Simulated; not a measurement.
# C5H5ClO2Ru: relaxing the atoms

Aim: for C5H5ClO2Ru, 2 runs in a chain (relaxing the atoms).

Computed with an electronic-structure code (DFT PBE, Gaussian basis def2-tzvp, and further levels as typed in the inputs, unless a step's input says otherwise).

## Step 1: The system as given

Bond lengths (14 of 15 bonds, heavy atoms first): Ru1–C2 2.244 Å, Ru1–C3 2.244 Å, Ru1–C4 2.221 Å, C2–C4 1.405 Å, C3–C4 1.405 Å, Ru1–C10 1.922 Å, C10–O11 1.132 Å, Ru1–C12 1.866 Å, C12–O13 1.139 Å, Ru1–Cl14 2.432 Å, C4–H5 1.088 Å, C2–H6 1.084 Å, C2–H7 1.083 Å, C3–H8 1.083 Å. Angles (14 of 35 angles, heavy atoms first): Ru1–C2–C4 70.8°, C2–Ru1–C3 66.6°, C2–Ru1–C4 36.7°, C2–Ru1–C10 96.4°, C2–Ru1–C12 98.5°, C2–Ru1–Cl14 85.0°, C3–Ru1–C4 36.7°, C3–Ru1–C10 160.6°, C3–Ru1–C12 98.5°, C3–Ru1–Cl14 85.0°, C4–Ru1–C10 130.8°, C4–Ru1–C12 83.9°, C4–Ru1–Cl14 100.3°, C10–Ru1–C12 93.2°.

As a file:

```xyz
14

Ru   -0.0048   -0.0048    0.1878
C     2.1830    0.4405   -0.0412
C     0.4405    2.1830   -0.0412
C     1.5450    1.5450    0.5475
H     1.7506    1.7506    1.5958
H     2.2605    0.3624   -1.1191
H     2.9289   -0.0893    0.5390
H    -0.0893    2.9289    0.5390
H     0.3624    2.2605   -1.1191
C     0.1439   -1.9126    0.0112
O     0.2537   -3.0311   -0.1224
C    -0.0792   -0.0792    2.0513
O    -0.1435   -0.1435    3.1869
Cl   -0.0339   -0.0339   -2.2436
```

## Step 2: Relaxing the atoms: C5H5ClO2Ru

File input.yaml:

```yaml
relax:
  f_tol: 0.001
  max_steps: 200
crystal:
  periodic: [false, false, false]
  atoms:
    - { symbol: Ru, position_ang: [-0.00484, -0.00484, 0.18781] }
    - { symbol: C, position_ang: [2.18302, 0.44051, -0.04124] }
    - { symbol: C, position_ang: [0.44051, 2.18302, -0.04124] }
    - { symbol: C, position_ang: [1.54504, 1.54504, 0.54753] }
    - { symbol: H, position_ang: [1.75057, 1.75057, 1.59577] }
    - { symbol: H, position_ang: [2.26048, 0.36235, -1.11914] }
    - { symbol: H, position_ang: [2.92886, -0.08932, 0.53895] }
    - { symbol: H, position_ang: [-0.08932, 2.92886, 0.53895] }
    - { symbol: H, position_ang: [0.36235, 2.26048, -1.11914] }
    - { symbol: C, position_ang: [0.14387, -1.91262, 0.01117] }
    - { symbol: O, position_ang: [0.25375, -3.03112, -0.12236] }
    - { symbol: C, position_ang: [-0.07921, -0.07921, 2.0513] }
    - { symbol: O, position_ang: [-0.14347, -0.14347, 3.18688] }
    - { symbol: Cl, position_ang: [-0.0339, -0.0339, -2.2436] }
basis:
  gaussian: { orbitals: def2-tzvp }
hamiltonian:
  xc: pbe
```

On the command line:

```sh
$ dft run input.yaml --threads 4 --pin off --max-ram 6144MiB --backend cpu --events-out ev --progress --plain --runs-dir out
```

Output:

```text
Warning: RAYON_NUM_THREADS=4 ignored (pool sized by the plan → 4); use --threads N
The last accepted step is kept in <dir> (removed where the run ends without a failure and the disk answers)
Engine: dft, aarch64-unknown-linux-gnu
Functional definition: PBE
  parameter kappa = 0.804
  parameter beta = 0.06672455060314922
  exchange = pbe_x(kappa = kappa, mu = beta*pi^2/3)
  correlation = pbe_c(beta = beta)
2032 factors; their error is unknown
mean field evaluation 1: about -24439.4026 eV, gradient 9.2e1 eV
mean field evaluation 2: about -24311.4684 eV, gradient 2.3e2 eV
mean field evaluation 4: about -24451.1533 eV, gradient 5.9e1 eV
mean field evaluation 8: about -24457.6387 eV, gradient 2.9e0 eV
mean field evaluation 16: about -24457.6183 eV, gradient 1.8e-1 eV
mean field -24457.61832079 eV, -898.8008953199 hartree, gradient 2.6e-5 eV, S^2 0.000000; 0 other end points of the search recorded, 0 dependent functions left out
the calculation of the forces begins
reference -24457.61837719 eV, -898.8008973925 hartree; 42, 42 occupied and 282, 282 virtual orbitals, 2032 factors
relax step   1: F+E_penalty+E_count = -24457.61832079 eV  Δ(F+E_penalty+E_count) = +0.000e0 eV  max|allowed force component| = 2.663e0 eV/Å  Δτ_max = 0.0000 Å  (40 SCF iters, accepted)
these checks for a lower state are left out or cut short: starts, cluster_reference, orbital_swaps, neighbouring_geometries, increment
2032 factors; their error is unknown
mean field evaluation 32: about -24457.8436 eV, gradient 3.2e-4 eV
mean field -24457.84363824 eV, -898.8091755833 hartree, gradient 2.2e-5 eV, S^2 0.000000; 0 other end points of the search recorded, 0 dependent functions left out
the calculation of the forces begins
reference -24457.84369487 eV, -898.8091776645 hartree; 42, 42 occupied and 282, 282 virtual orbitals, 2032 factors
relax step   2: F+E_penalty+E_count = -24457.84363824 eV  Δ(F+E_penalty+E_count) = -2.253e-1 eV  max|allowed force component| = 8.940e-1 eV/Å  Δτ_max = 0.1944 Å  (44 SCF iters, accepted)
these checks for a lower state are left out or cut short: starts, cluster_reference, orbital_swaps, neighbouring_geometries, increment
2032 factors; their error is unknown
mean field -24457.91526853 eV, -898.8118079480 hartree, gradient 1.1e-5 eV, S^2 0.000000; 0 other end points of the search recorded, 0 dependent functions left out
the calculation of the forces begins
reference -24457.91532526 eV, -898.8118100329 hartree; 42, 42 occupied and 282, 282 virtual orbitals, 2032 factors
relax step   3: F+E_penalty+E_count = -24457.91526853 eV  Δ(F+E_penalty+E_count) = -7.163e-2 eV  max|allowed force component| = 5.009e-1 eV/Å  Δτ_max = 0.0903 Å  (38 SCF iters, accepted)
these checks for a lower state are left out or cut short: starts, cluster_reference, orbital_swaps, neighbouring_geometries, increment
2032 factors; their error is unknown
mean field -24457.93528373 eV, -898.8125434932 hartree, gradient 1.8e-5 eV, S^2 0.000000; 0 other end points of the search recorded, 0 dependent functions left out
the calculation of the forces begins
reference -24457.93534068 eV, -898.8125455859 hartree; 42, 42 occupied and 282, 282 virtual orbitals, 2032 factors
relax step   4: F+E_penalty+E_count = -24457.93528373 eV  Δ(F+E_penalty+E_count) = -2.002e-2 eV  max|allowed force component| = 2.486e-1 eV/Å  Δτ_max = 0.0692 Å  (37 SCF iters, accepted)
these checks for a lower state are left out or cut short: starts, cluster_reference, orbital_swaps, neighbouring_geometries, increment
2032 factors; their error is unknown
mean field -24457.94369390 eV, -898.8128525611 hartree, gradient 2.0e-5 eV, S^2 0.000000; 0 other end points of the search recorded, 0 dependent functions left out
the calculation of the forces begins
reference -24457.94375098 eV, -898.8128546590 hartree; 42, 42 occupied and 282, 282 virtual orbitals, 2032 factors
relax step   5: F+E_penalty+E_count = -24457.94369390 eV  Δ(F+E_penalty+E_count) = -8.410e-3 eV  max|allowed force component| = 8.084e-2 eV/Å  Δτ_max = 0.0841 Å  (37 SCF iters, accepted)
these checks for a lower state are left out or cut short: starts, cluster_reference, orbital_swaps, neighbouring_geometries, increment
2032 factors; their error is unknown
mean field -24457.94504979 eV, -898.8129023894 hartree, gradient 2.2e-5 eV, S^2 0.000000; 0 other end points of the search recorded, 0 dependent functions left out
the calculation of the forces begins
reference -24457.94510697 eV, -898.8129044907 hartree; 42, 42 occupied and 282, 282 virtual orbitals, 2032 factors
relax step   6: F+E_penalty+E_count = -24457.94504979 eV  Δ(F+E_penalty+E_count) = -1.356e-3 eV  max|allowed force component| = 7.261e-2 eV/Å  Δτ_max = 0.0463 Å  (37 SCF iters, accepted)
these checks for a lower state are left out or cut short: starts, cluster_reference, orbital_swaps, neighbouring_geometries, increment
2032 factors; their error is unknown
mean field evaluation 64: about -24457.9810 eV, gradient 9.1e-1 eV
mean field -24457.94578462 eV, -898.8129293938 hartree, gradient 2.3e-5 eV, S^2 0.000000; 0 other end points of the search recorded, 0 dependent functions left out
the calculation of the forces begins
reference -24457.94584177 eV, -898.8129314941 hartree; 42, 42 occupied and 282, 282 virtual orbitals, 2032 factors
relax step   7: F+E_penalty+E_count = -24457.94578462 eV  Δ(F+E_penalty+E_count) = -7.348e-4 eV  max|allowed force component| = 2.927e-2 eV/Å  Δτ_max = 0.0169 Å  (39 SCF iters, accepted)
these checks for a lower state are left out or cut short: starts, cluster_reference, orbital_swaps, neighbouring_geometries, increment
2032 factors; their error is unknown
mean field -24457.94597082 eV, -898.8129362365 hartree, gradient 2.4e-5 eV, S^2 0.000000; 0 other end points of the search recorded, 0 dependent functions left out
the calculation of the forces begins
reference -24457.94602797 eV, -898.8129383367 hartree; 42, 42 occupied and 282, 282 virtual orbitals, 2032 factors
relax step   8: F+E_penalty+E_count = -24457.94597082 eV  Δ(F+E_penalty+E_count) = -1.862e-4 eV  max|allowed force component| = 2.275e-2 eV/Å  Δτ_max = 0.0077 Å  (39 SCF iters, accepted)
these checks for a lower state are left out or cut short: starts, cluster_reference, orbital_swaps, neighbouring_geometries, increment
2032 factors; their error is unknown
mean field -24457.94606888 eV, -898.8129398401 hartree, gradient 2.4e-5 eV, S^2 0.000000; 0 other end points of the search recorded, 0 dependent functions left out
the calculation of the forces begins
reference -24457.94612604 eV, -898.8129419407 hartree; 42, 42 occupied and 282, 282 virtual orbitals, 2032 factors
relax step   9: F+E_penalty+E_count = -24457.94606888 eV  Δ(F+E_penalty+E_count) = -9.806e-5 eV  max|allowed force component| = 1.132e-2 eV/Å  Δτ_max = 0.0067 Å  (39 SCF iters, accepted)
these checks for a lower state are left out or cut short: starts, cluster_reference, orbital_swaps, neighbouring_geometries, increment
2032 factors; their error is unknown
mean field -24457.94610903 eV, -898.8129413155 hartree, gradient 2.3e-5 eV, S^2 0.000000; 0 other end points of the search recorded, 0 dependent functions left out
the calculation of the forces begins
reference -24457.94616620 eV, -898.8129434165 hartree; 42, 42 occupied and 282, 282 virtual orbitals, 2032 factors
relax step  10: F+E_penalty+E_count = -24457.94610903 eV  Δ(F+E_penalty+E_count) = -4.015e-5 eV  max|allowed force component| = 8.491e-3 eV/Å  Δτ_max = 0.0060 Å  (39 SCF iters, accepted)
these checks for a lower state are left out or cut short: starts, cluster_reference, orbital_swaps, neighbouring_geometries, increment
2032 factors; their error is unknown
mean field evaluation 96: about -24457.9461 eV, gradient 7.4e-3 eV
mean field -24457.94611543 eV, -898.8129415506 hartree, gradient 2.3e-5 eV, S^2 0.000000; 0 other end points of the search recorded, 0 dependent functions left out
the calculation of the forces begins
reference -24457.94617260 eV, -898.8129436517 hartree; 42, 42 occupied and 282, 282 virtual orbitals, 2032 factors
relax step  11: F+E_penalty+E_count = -24457.94611543 eV  Δ(F+E_penalty+E_count) = -6.398e-6 eV  max|allowed force component| = 2.508e-3 eV/Å  Δτ_max = 0.0020 Å  (40 SCF iters, accepted)
these checks for a lower state are left out or cut short: starts, cluster_reference, orbital_swaps, neighbouring_geometries, increment
2032 factors; their error is unknown
mean field -24457.94611654 eV, -898.8129415915 hartree, gradient 2.3e-5 eV, S^2 0.000000; 0 other end points of the search recorded, 0 dependent functions left out
the calculation of the forces begins
reference -24457.94617371 eV, -898.8129436926 hartree; 42, 42 occupied and 282, 282 virtual orbitals, 2032 factors
relax step  12: F+E_penalty+E_count = -24457.94611654 eV  Δ(F+E_penalty+E_count) = -1.113e-6 eV  max|allowed force component| = 6.115e-4 eV/Å  Δτ_max = 0.0004 Å  (40 SCF iters, accepted)
2032 factors; their error is unknown
mean field evaluation 128: about -24457.9461 eV, gradient 1.6e-1 eV
mean field -24457.94611654 eV, -898.8129415915 hartree, gradient 2.3e-5 eV, S^2 0.000000; 1 other end points of the search recorded, 0 dependent functions left out
the calculation of the forces begins
reference -24457.94617371 eV, -898.8129436926 hartree; 42, 42 occupied and 282, 282 virtual orbitals, 2032 factors
Total energy: -24457.94617371 eV, -898.8129436926 hartree
Atom 0 at     0.096070    -0.048300     0.128439 Å, force     0.000272     0.000072     0.000481 eV/Å
Atom 1 at     2.152916     0.424433     0.037209 Å, force     0.000003     0.000145     0.000484 eV/Å
Atom 2 at     0.534473     2.271834    -0.120412 Å, force     0.000454     0.000145    -0.000188 eV/Å
Atom 3 at     1.521115     1.600661     0.590902 Å, force     0.000084    -0.000433    -0.000612 eV/Å
Atom 4 at     1.667029     1.823921     1.651454 Å, force    -0.000178    -0.000098    -0.000351 eV/Å
Atom 5 at     2.386946     0.403282    -1.031787 Å, force    -0.000038     0.000258    -0.000010 eV/Å
Atom 6 at     2.848285    -0.130668     0.667914 Å, force     0.000027    -0.000025     0.000023 eV/Å
Atom 7 at    -0.078646     3.021455     0.381186 Å, force    -0.000348    -0.000068    -0.000031 eV/Å
Atom 8 at     0.499970     2.247339    -1.210026 Å, force     0.000027    -0.000059     0.000341 eV/Å
Atom 9 at     0.171440    -1.919530     0.001604 Å, force     0.000002    -0.000004     0.000128 eV/Å
Atom 10 at     0.315703    -3.062557    -0.068178 Å, force    -0.000070     0.000047    -0.000347 eV/Å
Atom 11 at     0.013974    -0.192825     1.970531 Å, force    -0.000443    -0.000392     0.000263 eV/Å
Atom 12 at    -0.109524    -0.299410     3.121436 Å, force     0.000246     0.000371    -0.000224 eV/Å
Atom 13 at    -0.502041     0.036714    -2.148633 Å, force    -0.000038     0.000042     0.000040 eV/Å
Dipole moment:     0.415673     0.425157     0.443185 e Å
```

Wall time 2.4 min (4 threads of Arm Neoverse N1, shared host); peak memory 0.62 GiB.

Relaxation path:

```
step  energy from step 1 (eV)  largest force component (eV/Å)
   1                   0.0000                          2.6634
   2                  -0.2253                          0.8940
   3                  -0.2969                          0.5009
   4                  -0.3170                          0.2486
   5                  -0.3254                          0.0808
   6                  -0.3267                          0.0726
   7                  -0.3275                          0.0293
   8                  -0.3276                          0.0227
   9                  -0.3277                          0.0113
  10                  -0.3278                          0.0085
  11                  -0.3278                          0.0025
  12                  -0.3278                          0.0006
```

Step 1 is the start.

Before: Bond lengths (14 of 15 bonds, heavy atoms first): Ru1–C2 2.244 Å, Ru1–C3 2.244 Å, Ru1–C4 2.221 Å, C2–C4 1.405 Å, C3–C4 1.405 Å, Ru1–C10 1.922 Å, C10–O11 1.132 Å, Ru1–C12 1.866 Å, C12–O13 1.139 Å, Ru1–Cl14 2.432 Å, C4–H5 1.088 Å, C2–H6 1.084 Å, C2–H7 1.083 Å, C3–H8 1.083 Å. Angles (14 of 35 angles, heavy atoms first): Ru1–C2–C4 70.8°, C2–Ru1–C3 66.6°, C2–Ru1–C4 36.7°, C2–Ru1–C10 96.4°, C2–Ru1–C12 98.5°, C2–Ru1–Cl14 85.0°, C3–Ru1–C4 36.7°, C3–Ru1–C10 160.6°, C3–Ru1–C12 98.5°, C3–Ru1–Cl14 85.0°, C4–Ru1–C10 130.8°, C4–Ru1–C12 83.9°, C4–Ru1–Cl14 100.3°, C10–Ru1–C12 93.2°.

After: Bond lengths (14 of 15 bonds, heavy atoms first): Ru1–C2 2.112 Å, Ru1–C3 2.374 Å, Ru1–C4 2.228 Å, C2–C4 1.445 Å, C3–C4 1.389 Å, Ru1–C10 1.877 Å, C10–O11 1.154 Å, Ru1–C12 1.850 Å, C12–O13 1.162 Å, Ru1–Cl14 2.356 Å, C4–H5 1.094 Å, C2–H6 1.095 Å, C2–H7 1.091 Å, C3–H8 1.091 Å. Angles (14 of 35 angles, heavy atoms first): Ru1–C2–C4 74.9°, C2–Ru1–C3 66.2°, C2–Ru1–C4 38.8°, C2–Ru1–C10 100.4°, C2–Ru1–C12 96.0°, C2–Ru1–Cl14 101.4°, C3–Ru1–C4 35.0°, C3–Ru1–C10 163.7°, C3–Ru1–C12 100.9°, C3–Ru1–Cl14 84.9°, C4–Ru1–C10 136.6°, C4–Ru1–C12 83.1°, C4–Ru1–Cl14 109.7°, C10–Ru1–C12 89.5°.

(Part 1 of 2 ends here.)
